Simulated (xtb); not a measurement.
**[BHBrF2]− (SMILES F[BH-](F)Br) at GFN2-xTB**

Aim: the energy change on altering one bond length of [BHBrF2]− at GFN2-xTB, from 2 runs. 

The calculation is run with xtb 6.7.1.

2 further runs of the same task are left out: 1 that didn't finish, 1 set aside as unsound or not needed.

**1. The system as given**

The species is [BHBrF2]− (5 atoms), meant as a singlet with charge -1. SMILES: `F[BH-](F)Br`. Geometry: relaxed at GFN2-xTB.

Bond lengths: F1–B2 1.387 Å, B2–F3 1.387 Å, B2–Br4 2.049 Å, B2–H5 1.210 Å. Angles: F1–B2–F3 109.0°, F1–B2–Br4 108.0°, F3–B2–Br4 108.0°, F1–B2–H5 111.8°, F3–B2–H5 111.8°, Br4–B2–H5 108.3°.

**2. Energy and gradient at GFN2-xTB**

The input, struc.tmol:

```
$coord
      0.079406291757     -0.690827179379      2.603305606546  f
      0.216241360441      0.188689153544      0.137307500215  b
      2.396645157557     -0.744230839661     -0.980238735366  f
     -2.819017843672     -1.225090549334     -1.805482133990  br
      0.126706136656      2.471478312092      0.045107762595  h
$end
```

Launch:

```sh
$ xtb -c -1 --json --gfn 2 --grad -- struc.tmol > xtb.out 2> xtb.err
```

Output:

```text
* xtb version 6.7.1
[...]
          :  # basis functions                  23          :
[...]
          :  # electrons                        26          :
[...]
          :  Hamiltonian                  GFN2-xTB          :
[...]
          :  net charge                         -1          :
          :  unpaired electrons                  0          :
[...]
   *** convergence criteria satisfied after 14 iterations ***
[...]
         ::                     SUMMARY                     ::
         :::::::::::::::::::::::::::::::::::::::::::::::::::::
         :: total energy             -15.696504030786 Eh    ::
         :: gradient norm              0.000221911712 Eh/a0 ::
         :: HOMO-LUMO gap              8.499685716172 eV    ::
         ::.................................................::
         :: SCC energy               -15.723945580410 Eh    ::
         :: -> isotropic ES            0.195697898675 Eh    ::
         :: -> anisotropic ES         -0.021815651751 Eh    ::
         :: -> anisotropic XC         -0.031743618761 Eh    ::
         :: -> dispersion             -0.002779939497 Eh    ::
         :: repulsion energy           0.027441549624 Eh    ::
         :: add. restraining           0.000000000000 Eh    ::
         :: total charge              -1.000000000000 e     ::
         :::::::::::::::::::::::::::::::::::::::::::::::::::::
[...]
        13        2.0000           -0.2164303              -5.8894 (HOMO)
        14                          0.0959274               2.6103 (LUMO)
[...]
     #   Z          covCN         q      C6AA      α(0)
     1   9          0.743    -0.426    13.862     4.397
     2   5          3.198     0.558    13.908     6.220
     3   9          0.743    -0.426    13.862     4.397
     4  35          0.880    -0.473   198.452    22.713
     5   1          0.921    -0.232    13.584     5.764
[...]
     #   Z sym  total        # sym  WBO       # sym  WBO       # sym  WBO
 ---------------------------------------------------------------------------
     1   9      0.906 --     2      0.848
     2   5      3.302 --     5      0.914     1      0.848     3      0.848
                             4      0.692
     3   9      0.906 --     2      0.848
     4  35      0.725 --     2      0.692
     5   1      0.946 --     2      0.914
 ---------------------------------------------------------------------------
[...]
molecular dipole:
                 x           y           z       tot (Debye)
 q only:        0.370       0.723       0.229
   full:        1.518       1.208       0.964       5.505
molecular quadrupole (traceless):
[...]
          | TOTAL ENERGY              -15.696504030786 Eh   |
          | GRADIENT NORM               0.000221911712 Eh/α |
          | HOMO-LUMO GAP               8.499685716172 eV   |
           -------------------------------------------------
[...]
```

Standard error:

```text
normal termination of xtb
```

It took 0.017 s on 1 thread of Arm Neoverse V2, shared host.

**3. The distorted shape: energy and one-electron properties at GFN2-xTB**

The input, coord:

```
$coord
     -0.224096951941     -0.832193811310      2.409041760934  f
     -0.087261883257      0.047322521613     -0.056956345396  b
      2.093141913859     -0.885597471592     -1.174502580977  f
     -2.819017843672     -1.225090549334     -1.805482133990  br
     -0.176797107042      2.330111680161     -0.149156083017  h
$end
```

Launch:

```sh
$ xtb coord --lmo --acc 0.1 -c -1 -P 1 > xtb.out
```

Output:

```text
* xtb version 6.7.1
[...]
          :  # basis functions                  23          :
[...]
          :  # electrons                        26          :
[...]
          :  Hamiltonian                  GFN2-xTB          :
[...]
          :  net charge                         -1          :
          :  unpaired electrons                  0          :
[...]
   *** convergence criteria satisfied after 15 iterations ***
[...]
         ::                     SUMMARY                     ::
         :::::::::::::::::::::::::::::::::::::::::::::::::::::
         :: total energy             -15.686196246069 Eh    ::
         :: gradient norm              0.076364437340 Eh/a0 ::
         :: HOMO-LUMO gap              9.632351292254 eV    ::
         ::.................................................::
         :: SCC energy               -15.722829699151 Eh    ::
         :: -> isotropic ES            0.203023097848 Eh    ::
         :: -> anisotropic ES         -0.029700168355 Eh    ::
         :: -> anisotropic XC         -0.053136247041 Eh    ::
         :: -> dispersion             -0.002968457617 Eh    ::
         :: repulsion energy           0.036633453082 Eh    ::
         :: add. restraining           0.000000000000 Eh    ::
         :: total charge              -1.000000000000 e     ::
         :::::::::::::::::::::::::::::::::::::::::::::::::::::
[...]
        13        2.0000           -0.2205923              -6.0026 (HOMO)
        14                          0.1333901               3.6297 (LUMO)
[...]
     #   Z          covCN         q      C6AA      α(0)
     1   9          0.828    -0.451    14.172     4.447
     2   5          3.212     0.572    13.768     6.188
     3   9          0.829    -0.451    14.172     4.447
     4  35          1.066    -0.404   196.530    22.604
     5   1          0.922    -0.267    17.581     6.557
[...]
     #   Z sym  total        # sym  WBO       # sym  WBO       # sym  WBO
 ---------------------------------------------------------------------------
     1   9      0.869 --     2      0.820
     2   5      3.309 --     5      0.903     1      0.820     3      0.820
                             4      0.765
     3   9      0.869 --     2      0.820
     4  35      0.776 --     2      0.765
     5   1      0.929 --     2      0.903
 ---------------------------------------------------------------------------
[...]
molecular dipole:
                 x           y           z       tot (Debye)
 q only:        0.293       0.673       0.180
   full:        1.792       1.344       1.140       6.389
molecular quadrupole (traceless):
[...]
          | TOTAL ENERGY              -15.686196246069 Eh   |
          | GRADIENT NORM               0.076364437340 Eh/α |
          | HOMO-LUMO GAP               9.632351292254 eV   |
           -------------------------------------------------
[...]
```

Standard error:

```text
normal termination of xtb
```

Wall time 0.034 s (1 thread of Arm Neoverse V2, shared host).

Atomic charges (e):

```csv
atom,Mulliken
F1,-0.451
B2,+0.572
F3,-0.451
Br4,-0.404
H5,-0.267
```

**4. Results**

Level: GFN2-xTB.

```
                                                          quantity         value
                                         first shape: total energy  -15.69650 Eh
                                          first shape: HOMO energy      -5.89 eV
                                          first shape: LUMO energy       2.61 eV
                                        first shape: HOMO–LUMO gap       8.50 eV
                                    first shape: dispersion energy  -7.30 kJ/mol
                             first shape: largest force on an atom    0.008 eV/Å
                       first shape: mean polarisability (D4 model)    43.5 bohr³
                                     distorted shape: total energy  -15.68620 Eh
                                      distorted shape: HOMO energy      -6.00 eV
                                      distorted shape: LUMO energy       3.63 eV
                                    distorted shape: HOMO–LUMO gap       9.63 eV
                                distorted shape: dispersion energy  -7.79 kJ/mol
                   distorted shape: mean polarisability (D4 model)    44.2 bohr³
energy change with the B2–Br4 bond shortened from 2.049 to 1.844 Å      0.280 eV
```

**Reading.** With the B2–Br4 bond shortened from 2.049 to 1.844 Å the energy rises by 0.28 eV (27.1 kJ/mol). Mulliken charges (first shape) run from -0.47 on Br4 to +0.56 on B2.
